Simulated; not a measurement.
# TiP: what a guessed cell relaxes into, part 3 of 3

Aim: relax a trial structure of TiP and see where it ends.

DFT PBE, scalar-relativistic, plane waves, PAW. Earlier steps stand in the parts before.

## 7. Can this result be trusted?

The program finished normally, with warnings (band overlap at count, metallic iterate, unresolved pair at count). Its log warns: «a fill by count may have filled part of one level: at k-index 92 the highest filled band, 10.608620 eV, and the lowest empty band, 10.608620 eV, stand 0.000e0 eV apart ...»

Look at the input: scf.occupations.method is fixed; scf.occupations.width is missing. What could go wrong: fixed occupations where they can't hold. The run converged, but that does not make its result sound.

To undo it: set scf.occupations.method to gaussian and scf.occupations.width to 0.1.

| run | ending | energy change | pressure (GPa) | gap (eV) | force (eV/Å) | cycles | time |
| --- | --- | --- | --- | --- | --- | --- | --- |
| step 5 | converged | 0 | 0.0 | 0.00 | 0.00 | - | 54 s |
| altered | converged | +112.1 meV/atom (σ→0) | 0.7 | 0.00 | 0.03 | 8 | 8.9 s |

Changing the smearing moves the energy by +112.1 meV/atom (σ→0 values), and the pressure goes from 0.0 to 0.7 GPa and the largest force goes from 0.00 to 0.03 eV/Å.

## 8. Results

This closing draws on all 3 parts. Changes of volume or cell count from the first structure of part 1.

| quantity | value |
| --- | --- |
| symmetry at the end (tolerance 0.05 Å) | space group P6/mmm (No. 191) |
| conventional cell | a = 4.000 Å, b = 4.000 Å, c = 5.511 Å, α = 90.00°, β = 90.00°, γ = 120.00° |
| volume | 19.09 Å³/atom |
| energy over the elements, black P | -0.05 eV/atom |
| gap on the mesh | none (metal) |

What this shows: The space group P6/mmm (No. 191) is kept, and the volume per atom shrinks by 1.7 % from the first guess. The formation energy of this structure is too near zero to say whether it is bound against the elements. No finished test with a distortion of lower symmetry is shown, so the end may be a saddle point. Other magnetic orders were not searched.

Run times: 5 of the runs behind this (inputs of 4 atoms) took 1.9 to 54 s of wall time each (median 8.9 s), on one thread of Arm Neoverse V2. Among them: PBE single point (2 runs), 1.9 to 7 s each; PBE cell relaxation (2 runs), 26 to 54 s each. Launch command: `dft run input.yaml --threads 1 --pin off --max-ram 2560MiB --backend cpu --events-out ev --progress --plain --runs-dir out`. This isn't a like-for-like benchmark. The hosts were shared, so the times are rough. The program was a development build.
